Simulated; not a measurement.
**Na3TeH: further runs on a relaxed guess**

This session takes a relaxed cell of Na3TeH and sets out to locate the band edges and the effective masses.

Computed with an electronic-structure code (DFT PBE, scalar-relativistic, plane waves, PAW, unless a step's input says otherwise).

1 further run of the same task is left out (it didn't finish).

**1. Starting point**

Symmetry: Pm-3m, No. 221, cubic system. Conventional cell: a = 4.760 Å, b = 4.760 Å, c = 4.760 Å, α = 90.00°, β = 90.00°, γ = 90.00°. Na (site symmetry 4/mmm) is surrounded by 2 H at 2.38 Å and 8 Na at 3.37 Å and 4 Te at 3.37 Å. Te (site symmetry m-3m) is surrounded by 12 Na at 3.37 Å. H (site symmetry m-3m) has 6 Na at 2.38 Å as nearest neighbours.

As a file:

```xyz
5
Lattice="4.7600 0.0000 0.0000 0.0000 4.7600 0.0000 0.0000 0.0000 4.7600" Properties=species:S:1:pos:R:3 pbc="T T T"
Na    2.3800    0.0000    0.0000
Na    0.0000    2.3800    0.0000
Na    0.0000    0.0000    2.3800
Te    2.3800    2.3800    2.3800
H     0.0000    0.0000    0.0000
```

It is the end of an earlier relaxation with the same method, from a generated guess; it is a trial structure. At a tolerance of 0.02 Å it has space group Pm-3m (No. 221); it has 21.57 Å³/atom, an uncorrected energy of -0.64 eV/atom over the elements and, on its mesh, gap 2.63 eV.

**2. Seeking the band edges over the whole zone**

File input.yaml:

```yaml
crystal:
  lattice:
    - [4.7600275683, 0.0, 0.0]
    - [0.0, 4.7600275683, 0.0]
    - [0.0, 0.0, 4.7600275683]
  atoms:
    - { symbol: Na, position: [0.5, 0.0, 0.0] }
    - { symbol: Na, position: [0.0, 0.5, 0.0] }
    - { symbol: Na, position: [0.0, 0.0, 0.5] }
    - { symbol: Te, position: [0.5, 0.5, 0.5] }
    - { symbol: H, position: [0.0, 0.0, 0.0] }
basis:
  ecutwfc: 420
kpoints:
  mp_grid: { grid: [6, 6, 6] }
  band_path: { path: [VBM, CBM], npoints: 2 }
hamiltonian:
  xc: pbe
scf:
  occupations: { method: gaussian, width: 0.02 }
output:
  forces: false
  stress: false
  eigenvalues: true
checkpoint:
  read: start.run
  write: ck
  compress: false
  write_wavefunctions: false
  write_every: 100000
```

Run with:

```
$ dft run input.yaml --threads 1 --pin off --max-ram 2048MiB --backend cpu --events-out ev --progress --plain --runs-dir out
```

What it wrote:

```text
[... 47 lines left out ...]
SCF converged after 3 iterations
Free energy (F): -11458.291352 eV
Harris-Foulkes:  -11458.291352 eV  (|F-HF|=4.10e-9)
Internal energy: -11458.291352 eV  (E = F + TS)
E sigma→0 (E₀):  -11458.291352 eV
Fermi energy:    5.191438 eV
--- Per-component energies (eV) ---
  E_band       = -932.598687
  E_kinetic    = 557.107636
  E_local      = -5174.464649  (includes V_loc(G=0)·N_el)
  E_nonlocal   = 37.004413
  E_hartree    = 2208.275068
  E_xc         = -251.368252
  E_vxc        = -267.605582  (∫ρ·V_xc dr)
  E_paw        = -5452.920885  (= ΣΔE_a)
  E_vpaw       = -501.190041  (= ΣTr[D̂ρ^β])
  E_aug_tail   = -0.001327  (compensation charges beyond the density's cutoff)
  E_ewald      = -3381.923355
  E_smearing   = -0.000000  (= −TS)
  E_closure    = 0.000000  (closes the sum)
  Σ components = -11458.291352   (vs F -11458.291352, Δ=0.00e0)
--- Band table (eV; the first three rows and the last of 20) ---
  k-point 0: bands = ["-47.4472", "-47.4392", "-47.4392", "-30.9437", "-30.9437", "-30.9437", "-30.9420", "-30.9420", "-19.3982", "-19.3982", "-19.3982", "-19.3617", "-19.3617", "-19.3617", "-19.3279", "-19.3279", "-19.3279", "-5.5268", "1.3334", "3.4692", "3.4692", "3.4692", "8.0139", "8.0139", "8.0890", "10.6280", "10.6280"]
  k-point 1: bands = ["-47.4467", "-47.4397", "-47.4392", "-30.9437", "-30.9437", "-30.9437", "-30.9420", "-30.9419", "-19.3956", "-19.3956", "-19.3946", "-19.3625", "-19.3625", "-19.3619", "-19.3328", "-19.3296", "-19.3296", "-5.4798", "1.1846", "3.2999", "3.5211", "3.5211", "7.5986", "8.1470", "8.8896", "9.9838", "9.9838"]
  k-point 2: bands = ["-47.4455", "-47.4409", "-47.4392", "-30.9437", "-30.9437", "-30.9437", "-30.9420", "-30.9417", "-19.3891", "-19.3891", "-19.3848", "-19.3652", "-19.3652", "-19.3625", "-19.3452", "-19.3332", "-19.3332", "-5.3807", "0.8252", "3.2209", "3.6327", "3.6327", "6.8454", "8.4705", "9.1576", "9.1576", "10.8527"]
  k-point 19: bands = ["-47.4418", "-47.4418", "-47.4418", "-30.9438", "-30.9438", "-30.9438", "-30.9415", "-30.9415", "-19.4176", "-19.3985", "-19.3985", "-19.3985", "-19.3394", "-19.3394", "-19.3394", "-19.3232", "-19.3232", "-5.0639", "1.9943", "2.4910", "2.4910", "2.4910", "6.6823", "6.6823", "6.6823", "12.9259", "12.9259"]
```

Run time: 7.8 s. Hardware: 1 thread of Intel Xeon Platinum 8259CL at 2.50GHz (Skylake/Cascade Lake), shared host; peak memory 0.4 GiB.

start.run is the saved state of the run that this one goes on from.

**3. Eigenvalues a small step from each edge**

input.yaml: that of step 2 with these lines changed.

```diff
@@ -15,3 +15,2 @@
   mp_grid: { grid: [6, 6, 6] }
-  band_path: { path: [VBM, CBM], npoints: 2 }
 hamiltonian:
@@ -24,2 +23,35 @@
   eigenvalues: true
+  eigenstates:
+    kpoints:
+      - [0.0, 0.5, 0.5]
+      - [0.015151638, 0.5, 0.5]
+      - [-0.015151638, 0.5, 0.5]
+      - [0.0, 0.515151638, 0.5]
+      - [0.0, 0.484848362, 0.5]
+      - [0.0, 0.5, 0.515151638]
+      - [0.0, 0.5, 0.484848362]
+      - [0.010713826, 0.510713826, 0.5]
+      - [-0.010713826, 0.489286174, 0.5]
+      - [0.010713826, 0.5, 0.510713826]
+      - [-0.010713826, 0.5, 0.489286174]
+      - [0.0, 0.510713826, 0.510713826]
+      - [0.0, 0.489286174, 0.489286174]
+      - [0.008747802, 0.508747802, 0.508747802]
+      - [-0.008747802, 0.491252198, 0.491252198]
+      - [0.0, 0.0, 0.5]
+      - [0.015151638, 0.0, 0.5]
+      - [-0.015151638, 0.0, 0.5]
+      - [0.0, 0.015151638, 0.5]
+      - [0.0, -0.015151638, 0.5]
+      - [0.0, 0.0, 0.515151638]
+      - [0.0, 0.0, 0.484848362]
+      - [0.010713826, 0.010713826, 0.5]
+      - [-0.010713826, -0.010713826, 0.5]
+      - [0.010713826, 0.0, 0.510713826]
+      - [-0.010713826, 0.0, 0.489286174]
+      - [0.0, 0.010713826, 0.510713826]
+      - [0.0, -0.010713826, 0.489286174]
+      - [0.008747802, 0.008747802, 0.508747802]
+      - [-0.008747802, -0.008747802, 0.491252198]
+    e_range: [-4.127896, 4.127896]
 checkpoint:
```

Run with:

```
$ dft run input.yaml --threads 1 --pin off --max-ram 2048MiB --backend cpu --events-out ev --progress --plain --runs-dir out
```

What it wrote:

```text
[... 34 lines left out ...]
SCF 1 converged in 3 iterations: F = -11458.291352 eV  dr2 = 8.38e-10
NSCF: frozen V_eff on 30 k-points
SCF converged after 3 iterations
Free energy (F): -11458.291352 eV
Harris-Foulkes:  -11458.291352 eV  (|F-HF|=4.10e-9)
Internal energy: -11458.291352 eV  (E = F + TS)
E sigma→0 (E₀):  -11458.291352 eV
Fermi energy:    5.191438 eV
--- Per-component energies (eV) ---
  E_band       = -932.598687
  E_kinetic    = 557.107636
  E_local      = -5174.464649  (includes V_loc(G=0)·N_el)
  E_nonlocal   = 37.004413
  E_hartree    = 2208.275068
  E_xc         = -251.368252
  E_vxc        = -267.605582  (∫ρ·V_xc dr)
  E_paw        = -5452.920885  (= ΣΔE_a)
  E_vpaw       = -501.190041  (= ΣTr[D̂ρ^β])
  E_aug_tail   = -0.001327  (compensation charges beyond the density's cutoff)
  E_ewald      = -3381.923355
  E_smearing   = -0.000000  (= −TS)
  E_closure    = 0.000000  (closes the sum)
  Σ components = -11458.291352   (vs F -11458.291352, Δ=0.00e0)
--- Band table (eV; the first three rows and the last of 20) ---
  k-point 0: bands = ["-47.4472", "-47.4392", "-47.4392", "-30.9437", "-30.9437", "-30.9437", "-30.9420", "-30.9420", "-19.3982", "-19.3982", "-19.3982", "-19.3617", "-19.3617", "-19.3617", "-19.3279", "-19.3279", "-19.3279", "-5.5268", "1.3334", "3.4692", "3.4692", "3.4692", "8.0139", "8.0139", "8.0890", "10.6280", "10.6280"]
  k-point 1: bands = ["-47.4467", "-47.4397", "-47.4392", "-30.9437", "-30.9437", "-30.9437", "-30.9420", "-30.9419", "-19.3956", "-19.3956", "-19.3946", "-19.3625", "-19.3625", "-19.3619", "-19.3328", "-19.3296", "-19.3296", "-5.4798", "1.1846", "3.2999", "3.5211", "3.5211", "7.5986", "8.1470", "8.8896", "9.9838", "9.9838"]
  k-point 2: bands = ["-47.4455", "-47.4409", "-47.4392", "-30.9437", "-30.9437", "-30.9437", "-30.9420", "-30.9417", "-19.3891", "-19.3891", "-19.3848", "-19.3652", "-19.3652", "-19.3625", "-19.3452", "-19.3332", "-19.3332", "-5.3807", "0.8252", "3.2209", "3.6327", "3.6327", "6.8454", "8.4705", "9.1576", "9.1576", "10.8527"]
  k-point 19: bands = ["-47.4418", "-47.4418", "-47.4418", "-30.9438", "-30.9438", "-30.9438", "-30.9415", "-30.9415", "-19.4176", "-19.3985", "-19.3985", "-19.3985", "-19.3394", "-19.3394", "-19.3394", "-19.3232", "-19.3232", "-5.0639", "1.9943", "2.4910", "2.4910", "2.4910", "6.6823", "6.6823", "6.6823", "12.9259", "12.9259"]
```

It took 4.7 s on 1 thread of Intel Xeon Platinum 8259CL at 2.50GHz (Skylake/Cascade Lake), shared host; peak memory 0.4 GiB.

The search puts the valence top at k = (0.000, 0.500, 0.500) and the conduction bottom at (0.000, 0.000, 0.500), 2.63 eV apart.

Effective masses from the curvature, by central differences over 0.02 1/Å, in electron masses along Cartesian directions (n/a: flat, of the wrong sign, or not an extremum):

| carrier | band | x | y | z | [110] | [101] | [011] | [111] |
| --- | --- | --- | --- | --- | --- | --- | --- | --- |
| hole | 22 | 0.33 | 3.38 | 3.38 | 0.60 | 0.60 | 3.38 | 0.82 |
| electron | 23 | 0.23 | 0.23 | 0.50 | 0.23 | 0.31 | 0.31 | 0.28 |

Spin-orbit coupling is left out. 

**4. What came out**

| quantity | value |
| --- | --- |
| gap over the zone | 2.63 eV, indirect |
| valence top, conduction bottom (fractional k) | (0.000, 0.500, 0.500), (0.000, 0.000, 0.500) |
| hole masses | 0.33 to 3.38 m0 along the directions sampled |
| electron masses | 0.23 to 0.50 m0 along the directions sampled |

**Reading.** The curvatures give 0.23 to 0.50 m0 for electrons and 0.33 to 3.38 m0 for holes. These cover the sampled directions only. Spin-orbit coupling is left out, which matters for the bands of Te.
